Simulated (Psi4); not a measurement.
# ZnHCl (SMILES [Cl][ZnH]): HF/CBS (density fitting, extrapolation scf/aug-cc-pv[dt]z)

What is the energy change on altering one bond length of ZnHCl at HF/CBS (density fitting, extrapolation scf/aug-cc-pv[dt]z)? 

The calculation is run with Psi4 1.11.

2 further runs of the same task are left out: 1 that didn't finish, 1 set aside as unsound or not needed.

### 1 The structure to begin with

ZnHCl has 3 atoms, charge 0, and is taken as a singlet. As SMILES, `[Cl][ZnH]`. The shape is that of a PBE0-D4/def2-TZVP optimisation.

Bond lengths: Cl1–Zn2 2.102 Å, Zn2–H3 1.520 Å. Angles: Cl1–Zn2–H3 180.0°.

### 2 A single-point energy at HF/CBS (density fitting, extrapolation scf/aug-cc-pv[dt]z)

job.py reads:

```python
import psi4

psi4.set_memory('1600 MB')
psi4.set_num_threads(1)
psi4.set_output_file('run.log', False)

mol = psi4.geometry("""
Cl     1.621600    -0.593300     0.815700
Zn    -0.168900     0.036300    -0.087800
H     -1.463600     0.492300    -0.741100
""")

psi4.set_options(dict(freeze_core=True))

e, wfn = psi4.energy('scf/aug-cc-pv[dt]z', molecule=mol, return_wfn=True)
print('E =', round(e, 9))
```

Run with:

```sh
$ python job.py
```

run.log:

```text
[...]
  Running in cs symmetry.
[...]
  Nuclear repulsion =  141.315874602405017
[...]
  Multiplicity = 1
[...]
  Nalpha       = 24
  Nbeta        = 24
[...]
    Number of basis functions: 95
[...]
   @DF-RHF iter   1: -2235.94005328436197   -1.89547e+00   4.86459e-02 ADIIS/DIIS
[...]
   @DF-RHF iter  10: -2237.98341686751246   -2.67632e-08   9.79494e-07 DIIS
[...]
    Orbital Energies [Eh]
    ---------------------
    Doubly Occupied:
       1Ap  -353.362746     2Ap  -104.801943     3Ap   -44.422399
       1App  -38.987593     4Ap   -38.987593     5Ap   -38.983700
       6Ap   -10.529240     7Ap    -7.996126     2App   -7.994254
       8Ap    -7.994254     9Ap    -5.699261     3App   -3.904103
      10Ap    -3.904103    11Ap    -3.902543    12Ap    -1.059445
      13Ap    -0.849950     4App   -0.849950    14Ap    -0.846667
       5App   -0.846667    15Ap    -0.840694    16Ap    -0.506515
      17Ap    -0.449943     6App   -0.446223    18Ap    -0.446223
[...]
  @DF-RHF Final Energy: -2237.98341686751246
   => Energetics <=
    Nuclear Repulsion Energy =            141.3158746024050174
    One-Electron Energy =               -3401.3752224389568255
    Two-Electron Energy =                1022.0759309690395185
    Total Energy =                      -2237.9834168675124602
[...]
 Multipole Moments:
 ------------------------------------------------------------------------------------
     Multipole            Electronic (a.u.)      Nuclear  (a.u.)        Total (a.u.)
 ------------------------------------------------------------------------------------
 L = 1.  Multiply by 2.5417464519 to convert [e a0] to [Debye]
 Dipole X            :         -0.0585029           -0.6588061           -0.7173090
 Dipole Y            :          0.0171225            0.2075821            0.2247046
 Dipole Z            :          0.0000000            0.0000000            0.0000000
 Magnitude           :                                                    0.7516810
[...]
```

Standard output:

```text
E = -2237.999833601
```

Run time: 37 s. Hardware: 1 thread of Intel Xeon Platinum 8259CL at 2.50GHz (Skylake/Cascade Lake), shared host; peak memory 0.81 GiB.

### 3 The distorted shape

clhzn.py reads:

```python
import psi4

psi4.set_memory('1600 MB')
psi4.set_num_threads(1)
psi4.core.set_output_file('output.dat', False)

molecule = psi4.geometry("""
0 1
Cl     1.800692    -0.656275     0.906071
Zn    -0.168900     0.036300    -0.087800
H     -1.463600     0.492300    -0.741100
units angstrom
""")

psi4.set_options({
    'freeze_core': True,
})

e, wfn = psi4.energy('scf/aug-cc-pv[dt]z', return_wfn=True)
print(f'scf/aug-cc-pv[dt]z energy: {e:.10f} Eh')
```

Run with:

```sh
$ python clhzn.py
```

output.dat:

```text
[...]
  Running in cs symmetry.
[...]
  Nuclear repulsion =  129.505376711061103
[...]
  Multiplicity = 1
[...]
  Nalpha       = 24
  Nbeta        = 24
[...]
    Number of basis functions: 166
[...]
   @DF-RHF iter   1: -2235.92113996877970   -2.12374e+00   3.12207e-02 DIIS/ADIIS
[...]
   @DF-RHF iter  10: -2237.97812380573032   -3.92151e-08   7.81262e-07 DIIS
[...]
    Orbital Energies [Eh]
    ---------------------
    Doubly Occupied:
       1Ap  -353.377246     2Ap  -104.793299     3Ap   -44.435001
       1App  -39.000438     4Ap   -39.000438     5Ap   -38.996602
       6Ap   -10.517597     7Ap    -7.984365     2App   -7.982769
       8Ap    -7.982769     9Ap    -5.711483     3App   -3.917121
      10Ap    -3.917121    11Ap    -3.913908    12Ap    -1.031538
       4App   -0.863139    13Ap    -0.863139    14Ap    -0.857371
       5App   -0.857371    15Ap    -0.854630    16Ap    -0.493908
      17Ap    -0.448883     6App   -0.429084    18Ap    -0.429084
[...]
  @DF-RHF Final Energy: -2237.97812380573032
   => Energetics <=
    Nuclear Repulsion Energy =            129.5053767110611034
    One-Electron Energy =               -3377.6508594612232628
    Two-Electron Energy =                1010.1673589444317258
    Total Energy =                      -2237.9781238057303199
[...]
 Multipole Moments:
 ------------------------------------------------------------------------------------
     Multipole            Electronic (a.u.)      Nuclear  (a.u.)        Total (a.u.)
 ------------------------------------------------------------------------------------
 L = 1.  Multiply by 2.5417464519 to convert [e a0] to [Debye]
 Dipole X            :         -0.5142318           -0.5833220           -1.0975537
 Dipole Y            :          0.1602206            0.1838802            0.3441008
 Dipole Z            :          0.0000000            0.0000000            0.0000000
 Magnitude           :                                                    1.1502302
[...]
```

The script printed:

```text
scf/aug-cc-pv[dt]z energy: -2237.9938235658 Eh
```

Wall time 36 s (1 thread of Intel Xeon Platinum 8259CL at 2.50GHz (Skylake/Cascade Lake), shared host); peak memory 0.81 GiB.

### 4 Results

At HF/CBS (density fitting, extrapolation scf/aug-cc-pv[dt]z):

| quantity | value |
| --- | --- |
| first shape: total energy | -2237.99983 Eh |
| distorted shape: total energy | -2237.99382 Eh |
| energy change with the Cl1–Zn2 bond stretched from 2.102 to 2.312 Å | 0.164 eV |

With the Cl1–Zn2 bond stretched from 2.102 to 2.312 Å the energy rises by 0.16 eV (15.8 kJ/mol). The first shape isn't relaxed at this level, so the change isn't measured from a minimum.
